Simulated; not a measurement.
# Nb started on a Hf site and a Hf vacancy in orthorhombic Pca2_1 HfO2, 95 atoms, charge 0

Aim: let the atoms about the defect relax, then read the frontier levels and the spin by PBEsol, HSE06 and r²SCAN.

All numbers are computed with an electronic-structure code (PAW, plane waves).

## (1) The system as built

95 atoms (30 Hf, 1 Nb, 64 O); a = 10.457 Å, b = 10.035 Å, c = 10.083 Å, α = 90.00°, β = 90.00°, γ = 90.00°. All atoms were shaken off their sites by about 0.02 Å along each axis; atoms next to an added one may be pushed further to make room. Defect site 1: (0.516, 0.634, 0.624). Defect site 2: (0.266, 0.866, 0.624). Starting moments add up to 1 μB.

Plan of the steps: (2) PBEsol relaxation at the single k point (¼, ¼, ¼), on 1 × NVIDIA GB200 with 8 threads of Arm Neoverse-V2; (3) HSE06 single point at the single k point (¼, ¼, ¼), on 1 × NVIDIA GB200 with 8 threads of Arm Neoverse-V2; (4) r²SCAN single point at the single k point (¼, ¼, ¼), on 1 × NVIDIA GB200 with 8 threads of Arm Neoverse-V2.

## (2) Relaxation of the positions (PBEsol)

The input, in.yaml:

```yaml
crystal:
  lattice:
    - [10.456577, 0.000000, 0.000000]
    - [0.000000, 10.034553, 0.000000]
    - [0.000000, 0.000000, 10.083143]
  atoms:
    - { symbol: Hf, position: [0.016647, 0.131121, 0.125744] }
    - { symbol: Hf, position: [0.018757, 0.135942, 0.623814] }
    - { symbol: Hf, position: [0.017382, 0.632986, 0.124399] }
    - { symbol: Hf, position: [0.014974, 0.635928, 0.622786] }
    - { symbol: Hf, position: [0.513559, 0.130561, 0.122115] }
    - { symbol: Hf, position: [0.515620, 0.132451, 0.625971] }
    - { symbol: Hf, position: [0.516714, 0.633284, 0.122796] }
    - { symbol: Hf, position: [0.485377, 0.365106, 0.375879] }
    - { symbol: Hf, position: [0.484086, 0.367362, 0.871797] }
    - { symbol: Hf, position: [0.483699, 0.864060, 0.375281] }
    - { symbol: Hf, position: [0.485073, 0.866705, 0.873994] }
    - { symbol: Hf, position: [0.981690, 0.367181, 0.374878] }
    - { symbol: Hf, position: [0.983189, 0.365799, 0.875297] }
    - { symbol: Hf, position: [0.984212, 0.863099, 0.374773] }
    - { symbol: Hf, position: [0.983396, 0.869550, 0.869742] }
    - { symbol: Hf, position: [0.267185, 0.363524, 0.123183] }
    - { symbol: Hf, position: [0.264805, 0.367652, 0.624169] }
    - { symbol: Hf, position: [0.265915, 0.865393, 0.123205] }
    - { symbol: Hf, position: [0.766568, 0.367010, 0.124524] }
    - { symbol: Hf, position: [0.763318, 0.362356, 0.621179] }
    - { symbol: Hf, position: [0.768393, 0.864217, 0.122449] }
    - { symbol: Hf, position: [0.767598, 0.867392, 0.624627] }
    - { symbol: Hf, position: [0.236466, 0.131282, 0.372874] }
    - { symbol: Hf, position: [0.233147, 0.130978, 0.871369] }
    - { symbol: Hf, position: [0.234911, 0.633058, 0.371690] }
    - { symbol: Hf, position: [0.234634, 0.633480, 0.871535] }
    - { symbol: Hf, position: [0.736321, 0.132814, 0.371325] }
    - { symbol: Hf, position: [0.732027, 0.132360, 0.873193] }
    - { symbol: Hf, position: [0.731868, 0.630190, 0.374997] }
    - { symbol: Hf, position: [0.733632, 0.635439, 0.874239] }
    - { symbol: Nb, position: [0.514081, 0.636122, 0.622124], spin: 0.077 }
    - { symbol: O, position: [0.184522, 0.038795, 0.051779] }
    - { symbol: O, position: [0.183703, 0.035871, 0.553110], spin: 0.077 }
    - { symbol: O, position: [0.183362, 0.538924, 0.055194] }
    - { symbol: O, position: [0.186332, 0.538012, 0.555040] }
    - { symbol: O, position: [0.682367, 0.038586, 0.051795] }
    - { symbol: O, position: [0.685955, 0.031578, 0.556726] }
    - { symbol: O, position: [0.682494, 0.538723, 0.056912] }
    - { symbol: O, position: [0.686734, 0.531378, 0.554875], spin: 0.077 }
    - { symbol: O, position: [0.319707, 0.464009, 0.304232] }
    - { symbol: O, position: [0.313995, 0.461491, 0.804898] }
    - { symbol: O, position: [0.317484, 0.969176, 0.302943] }
    - { symbol: O, position: [0.315095, 0.965227, 0.803620], spin: 0.077 }
    - { symbol: O, position: [0.815754, 0.466961, 0.306081] }
    - { symbol: O, position: [0.816268, 0.462547, 0.806330] }
    - { symbol: O, position: [0.813758, 0.962767, 0.303550] }
    - { symbol: O, position: [0.811510, 0.964035, 0.803186] }
    - { symbol: O, position: [0.434783, 0.464514, 0.054069] }
    - { symbol: O, position: [0.437284, 0.464165, 0.556422], spin: 0.077 }
    - { symbol: O, position: [0.432947, 0.967233, 0.052495] }
    - { symbol: O, position: [0.434792, 0.963359, 0.556158], spin: 0.077 }
    - { symbol: O, position: [0.930650, 0.463190, 0.055791] }
    - { symbol: O, position: [0.933125, 0.463961, 0.556713] }
    - { symbol: O, position: [0.934322, 0.961619, 0.057153] }
    - { symbol: O, position: [0.932302, 0.964565, 0.553699] }
    - { symbol: O, position: [0.067216, 0.035650, 0.305267] }
    - { symbol: O, position: [0.064710, 0.037342, 0.802381] }
    - { symbol: O, position: [0.068607, 0.533915, 0.302033] }
    - { symbol: O, position: [0.060490, 0.533651, 0.806123] }
    - { symbol: O, position: [0.565275, 0.036852, 0.305367] }
    - { symbol: O, position: [0.564003, 0.038120, 0.805509] }
    - { symbol: O, position: [0.565254, 0.534576, 0.302493] }
    - { symbol: O, position: [0.568564, 0.539781, 0.803859], spin: 0.077 }
    - { symbol: O, position: [0.384340, 0.229637, 0.249145] }
    - { symbol: O, position: [0.386192, 0.229143, 0.748038] }
    - { symbol: O, position: [0.381360, 0.729678, 0.251126] }
    - { symbol: O, position: [0.384648, 0.724138, 0.752979], spin: 0.077 }
    - { symbol: O, position: [0.880321, 0.232877, 0.249958] }
    - { symbol: O, position: [0.885162, 0.228924, 0.747430] }
    - { symbol: O, position: [0.883832, 0.727992, 0.247979] }
    - { symbol: O, position: [0.885555, 0.728962, 0.747192] }
    - { symbol: O, position: [0.132854, 0.265085, 0.248685] }
    - { symbol: O, position: [0.136500, 0.270866, 0.748869] }
    - { symbol: O, position: [0.135750, 0.768509, 0.253379] }
    - { symbol: O, position: [0.135217, 0.769130, 0.751547], spin: 0.077 }
    - { symbol: O, position: [0.633011, 0.273366, 0.250922] }
    - { symbol: O, position: [0.632048, 0.272192, 0.751385] }
    - { symbol: O, position: [0.634745, 0.770977, 0.249155] }
    - { symbol: O, position: [0.632495, 0.770275, 0.747619], spin: 0.077 }
    - { symbol: O, position: [0.117057, 0.271818, 0.496431] }
    - { symbol: O, position: [0.115469, 0.273723, 0.000645] }
    - { symbol: O, position: [0.120437, 0.772913, 0.498994], spin: 0.077 }
    - { symbol: O, position: [0.115577, 0.770189, 0.000338] }
    - { symbol: O, position: [0.614956, 0.269223, 0.499382] }
    - { symbol: O, position: [0.616617, 0.270135, 0.001057] }
    - { symbol: O, position: [0.613069, 0.768434, 0.497689], spin: 0.077 }
    - { symbol: O, position: [0.617617, 0.771350, 0.999539] }
    - { symbol: O, position: [0.365943, 0.226021, 0.503504] }
    - { symbol: O, position: [0.369551, 0.227965, 0.000385] }
    - { symbol: O, position: [0.367478, 0.730973, 0.502956], spin: 0.077 }
    - { symbol: O, position: [0.366274, 0.730176, 0.000671] }
    - { symbol: O, position: [0.865419, 0.227755, 0.502170] }
    - { symbol: O, position: [0.866402, 0.229107, 0.001576] }
    - { symbol: O, position: [0.871329, 0.731995, 0.501052] }
    - { symbol: O, position: [0.866338, 0.730402, 0.001395] }
  symmetry: { detect: false }
kpoints:
  mp_grid: { grid: [1, 1, 1], shift: [0.25, 0.25, 0.25] }
hamiltonian:
  xc: pbesol
magnetization:
  spin_polarized: true
scf:
  occupations: { method: fermi_dirac, width: 0.01 }
relax:
  f_tol: 0.03
  max_steps: 80
  escape_saddle: false
  adjacent_minimum: "off"
output:
  forces: true
  eigenvalues: true
  populations: true
```

Command:

```bash
> dft run in.yaml --threads 8 --pin off --max-ram 118750MiB --runs-dir r --events-out ev --progress --plain --backend cuda --devices 0, --max-vram 170GiB
```

Standard output:

```text
Pseudopotentials: kind: paw
Functional definition: PBEsol
  exchange = pbesol_x
  correlation = pbesol_c
Crystal: 95 atoms, lattice volume = 1057.995 Å³
Basis set: ecut = 420 eV, 20751 PW (Γ), exchange–correlation on 144×144×144 points (8 copies of the dense FFT grid, shifted against one another)
Bands: 707, of which v1, the nominal top of the filled ones, is band 589 counted from 1 (588 counted from 0)
Symmetry: 1 space group operations
k-points: 1
Non-local potential: Hf, projectors of the file, l = 0: 3, l = 1: 2, l = 2: 2, l = 3: 3
Non-local potential: Nb, projectors of the file, l = 0: 3, l = 1: 2, l = 2: 2, l = 3: 1
Non-local potential: O, projectors of the file, l = 0: 2, l = 1: 2, l = 2: 1
PAW form: soft (Blöchl's): semilocal exchange-correlation on the pseudo side does not see the compensation charge
PAW frozen core: Hf, regenerated for the run's functional, and the local potential with it (the file was generated under x = pbe(κ = 0.804, μ = 0.2195149727645171), c = pbe(β = 0.06672455060314922))
PAW frozen core: Nb, regenerated for the run's functional, and the local potential with it (the file was generated under x = pbe(κ = 0.804, μ = 0.2195149727645171), c = pbe(β = 0.06672455060314922))
PAW frozen core: O, regenerated for the run's functional, and the local potential with it (the file was generated under x = pbe(κ = 0.804, μ = 0.2195149727645171), c = pbe(β = 0.06672455060314922))
PAW one-centre angular grid: Hf, 590 points (default); XC on 64 Gauss nodes
PAW one-centre angular grid: Nb, 590 points (default); XC on 64 Gauss nodes
PAW one-centre angular grid: O, 110 points (default); XC on 64 Gauss nodes
Initial density: superposition of atomic densities (chi_scale 0.1, normalization cell, long waves kept (reshape's long-wave potential 0.75 eV rms))
Starting moments: Σ|m| = 1.001 μB on 13 of 95 sites
Initial wavefunctions: pseudopotential atomic-orbital guess
Functional: x = pbesol(κ = 0.804, μ = 0.12345679012345678), c = pbesol(β = 0.046)
SCF iter   1: F=—  HF=-508530.299207 eV  |F-HF|=—  |Δ(HF+E_count)|=         —  Δρ=5.83e-2 (↑5.70e-2 ↓5.83e-2)  dr2=2.43e2  dr2_m=1.14e-1  M=0.949 μB ∫|m|=1.109 μB  β_m=0.30  ethr=3.10e-3  ⟨swp⟩=5.0  Hψ=4198  notcnv=0  defer=181
preconditioner: auto → Resta (q_TF=auto, 2.777 Å⁻¹)  ε∞=5.2  [insulator: Δε(μ)=0.073 eV  Ē_g=18.650 eV  σ=0.010 eV  W_gap=0.95  n_scr=376 (ndim 8)  ℏωp=38.1 eV  f_vac=0.006  D(μ)=5.00/eV (n_scr^D=18)  ε∞_Penn≈5.2]
spin=Collinear: Resta preconditioning applied to the charge; magnetization (m = ρ↑ − ρ↓) channel mixes plain (no charge-response kernel on spin).
[... 19 lines of SCF cycles left out ...]
SCF iter  19: F=—  HF=-508487.292820 eV  |F-HF|=—  |Δ(HF+E_count)|=   3.61e-3  Δρ=8.95e-4 (↑2.19e-4 ↓8.95e-4)  dr2=1.02e-2  dr2_m=2.13e-3  M=3.000 μB ∫|m|=3.308 μB  β_m=0.48  ethr=1.73e-6  ⟨swp⟩=2.0  Hψ=1839  notcnv=0  defer=226
SCF iter  20: F=—  HF=-508487.293396 eV  |F-HF|=—  |Δ(HF+E_count)|=   5.77e-4  Δρ=7.65e-4 (↑1.40e-4 ↓7.65e-4)  dr2=8.78e-3  dr2_m=1.25e-3  M=3.000 μB ∫|m|=3.311 μB  β_m=0.39  ethr=8.67e-7  ⟨swp⟩=2.0  Hψ=2035  notcnv=0  defer=226
[... from here the SCF cycle lines were not kept, up to the last twenty ...]
relax step   1: F+E_penalty+E_count = -508487.29309953 eV  Δ(F+E_penalty+E_count) = +0.000e0 eV  max|allowed force component| = 2.141e0 eV/Å  Δτ_max = 0.0000 Å  (29 SCF iters, dr2 threshold 2.25e-5 eV, accepted)
[... 1 line left out ...]
relax step   2: F+E_penalty+E_count = -508489.23368490 eV  Δ(F+E_penalty+E_count) = -1.941e0 eV  max|allowed force component| = 8.060e-1 eV/Å  Δτ_max = 0.1949 Å  (15 SCF iters, dr2 threshold 1.00e-4 eV, accepted)
[... 2 lines left out ...]
relax step   5: F+E_penalty+E_count = -508489.94023593 eV  Δ(F+E_penalty+E_count) = -8.927e-2 eV  max|allowed force component| = 2.428e-1 eV/Å  Δτ_max = 0.2000 Å  (11 SCF iters, dr2 threshold 3.16e-5 eV, accepted)
[... 4 lines left out ...]
[... 8 lines left out ...]
Free energy (F): -508489.993767 eV
Harris-Foulkes:  -508489.993767 eV  (|F-HF|=1.75e-10)
Internal energy: -508489.988091 eV  (E = F + TS)
E sigma→0 (E₀):  -508489.990929 eV
Entropy (-TS):   -0.005676 eV (-0.060 meV/atom)
Fermi energy:    14.316637 eV
--- Per-component energies (eV) ---
  E_band       = 354.436231
  E_kinetic    = 24237.942312
  E_local      = -186207.672285  (includes V_loc(G=0)·N_el)
  E_nonlocal   = -33903.983147
  E_hartree    = 85077.258291
  E_xc         = -13768.504499
  E_vxc        = -14178.198838  (∫ρ·V_xc dr)
  E_paw        = -216975.459584  (= ΣΔE_a)
  E_vpaw       = 40251.678606  (= ΣTr[D̂ρ^β])
  E_aug_tail   = 0.157215  (compensation charges beyond the density's cutoff)
  E_ewald      = -166989.706276
  E_core_change = 39.979882  (= ΣΔE_core)
  E_smearing   = -0.005676  (= −TS)
  E_closure    = -0.000000  (closes the sum)
  Σ components = -508489.993767   (vs F -508489.993767, Δ=0.00e0)
--- Forces (eV/Å), atoms counted from 1 ---
  atom   1  Hf     0.00028506     0.00046464     0.00793104
  atom   2  Hf     0.00718433    -0.01488815    -0.00109683
[... 7 atoms left out ...]
  atom  10  Hf    -0.00901345     0.00077532     0.01753345
  atom  11  Hf     0.00273770     0.00544310    -0.00267738
[... 3 atoms left out ...]
  atom  15  Hf    -0.01450796     0.00869727     0.01301632
[... 10 atoms left out ...]
  atom  26  Hf     0.01825602    -0.00760630     0.00123934
[... 4 atoms left out ...]
  atom  31  Nb     0.02987971    -0.02207874    -0.01380855
[... 1 atom left out ...]
  atom  33  O     -0.00885600     0.02478952     0.00097892
[... 5 atoms left out ...]
  atom  39  O     -0.01602073     0.01036240     0.00892843
[... 3 atoms left out ...]
  atom  43  O     -0.00078206    -0.00026372    -0.00496603
[... 7 atoms left out ...]
  atom  51  O      0.00066874     0.00065225    -0.00198007
[... 15 atoms left out ...]
  atom  67  O     -0.01351992    -0.00138523     0.01069599
[... 11 atoms left out ...]
  atom  79  O     -0.00004029    -0.00584808     0.00294715
[... 6 atoms left out ...]
  atom  86  O      0.00687219     0.00954421    -0.00373956
[... 3 atoms left out ...]
  atom  90  O     -0.00951076     0.00633125    -0.01185419
[... 5 atoms left out ...]
  max |Σ_I F_I| component: 1.38e-4 eV/Å
--- Band table (eV) ---
[... 1 line left out ...]
[... 1 line left out ...]
--- Relaxed structure (13 steps of the walk, 12 accepted, 0 SCFs on fresh bases) ---
  F+E_penalty+E_count = -508489.99376739 eV   max|allowed force component| = 2.988e-2 eV/Å
  atoms:
    - { symbol: Hf, position: [0.014169005688761276, 0.13314644454714378, 0.12787629731701627] }
    - { symbol: Hf, position: [0.012399550673045516, 0.1315302696630426, 0.6279099899710945] }
[... 7 atoms left out ...]
    - { symbol: Hf, position: [0.47835127462873894, 0.8684426336134943, 0.3753448544572508] }
    - { symbol: Hf, position: [0.4871221345704339, 0.8569638115606076, 0.8683778507818211] }
[... 19 atoms left out ...]
    - { symbol: Nb, position: [0.5127625235170807, 0.6376327306714384, 0.6171631149331029] }
[... 11 atoms left out ...]
    - { symbol: O, position: [0.3102964749266962, 0.9496708194728463, 0.8739327617621326] }
[... 7 atoms left out ...]
    - { symbol: O, position: [0.4367505663418198, 0.9739418657346847, 0.5414845472480375] }
[... 15 atoms left out ...]
    - { symbol: O, position: [0.3923000204882141, 0.7173518351000158, 0.7468301255297798] }
[... 11 atoms left out ...]
    - { symbol: O, position: [0.632593783027586, 0.7644504267747965, 0.7434179139016828] }
[... 6 atoms left out ...]
    - { symbol: O, position: [0.6169675343145883, 0.7708148526783176, 0.501164527942216] }
[... 3 atoms left out ...]
    - { symbol: O, position: [0.38892451541372336, 0.7052563441984668, 0.4897726286809483] }
[... 5 atoms left out; the next input holds them all, rounded ...]
--- Löwdin populations: 95 sites ---
  site symbol       q [e]    m [muB]
     0     Hf     24.6265    -0.0013
     1     Hf     24.6133    -0.0216
[... 7 atoms left out ...]
     9     Hf     24.6107    -0.0102
    10     Hf     24.6218    -0.0231
[... 19 atoms left out ...]
    30     Nb     11.4630    -0.0110
[... 11 atoms left out ...]
    42      O      6.4880     0.5046
[... 7 atoms left out ...]
    50      O      6.5558     0.2169
[... 15 atoms left out ...]
    66      O      6.5616     0.0937
[... 11 atoms left out ...]
    78      O      6.6305     0.0033
[... 6 atoms left out ...]
    85      O      6.6208     0.0078
[... 3 atoms left out ...]
    89      O      6.5651     0.0428
[... 5 atoms left out ...]
  spilling = 0.002608 (of n_electrons = 1177.000000)
```

Run time: 22 s. Hardware: 1 × NVIDIA GB200 with 8 threads of Arm Neoverse-V2, shared host; peak host memory 2.2 GiB.

Step by step:

| accepted step | energy change (eV) | largest force component (eV/Å) | SCF cycles |
| --- | --- | --- | --- |
| 1 | 0.000 | 2.141 | 29 |
| 2 | -1.941 | 0.806 | 15 |
| 3 | -2.354 | 0.486 | 14 |
| 4 | -2.558 | 0.295 | 12 |
| 5 | -2.647 | 0.243 | 11 |
| 6 | -2.681 | 0.140 | 11 |
| 7 | -2.694 | 0.102 | 16 |
| 8 | -2.697 | 0.048 | 10 |
| 9 | -2.698 | 0.033 | 13 |
| 10 | -2.699 | 0.044 | 13 |
| 11 | -2.700 | 0.033 | 14 |
| 12 | -2.701 | 0.030 | 13 |

Largest shifts, less the median shift:

| atom | shift (Å) | dx | dy | dz |
| --- | --- | --- | --- | --- |
| O43 | 0.738 | -0.050 | -0.161 | 0.718 |
| O90 | 0.367 | 0.224 | -0.263 | -0.124 |
| O33 | 0.292 | 0.058 | 0.281 | 0.057 |
| O82 | 0.214 | -0.120 | -0.151 | -0.092 |
| O32 | 0.198 | -0.009 | 0.049 | 0.192 |
| O51 | 0.173 | 0.021 | 0.101 | -0.139 |
| O75 | 0.142 | -0.120 | -0.076 | 0.000 |
| O88 | 0.139 | 0.006 | 0.134 | -0.037 |

Neighbours of the placed atom Nb31, before and after:

| atom | before (Å) | after (Å) | own shift (Å) |
| --- | --- | --- | --- |
| O90 | 2.168 | 1.946 | 0.367 |
| O49 | 2.015 | 1.947 | 0.124 |
| O67 | 2.086 | 1.984 | 0.122 |
| O86 | 2.100 | 2.084 | 0.059 |
| O39 | 2.196 | 2.096 | 0.109 |
| O79 | 2.224 | 2.193 | 0.072 |
| O63 | 2.149 | 2.201 | 0.063 |
| O41 | 3.293 | 3.347 | 0.039 |

Levels at the Fermi energy are partly filled, so no gap is read here.

Where the spin sits (Löwdin, μB): O33 +0.68, O43 +0.51, O50 +0.37, O75 +0.26, O51 +0.22, O80 +0.22.

(Continued in part 2 of 2.)
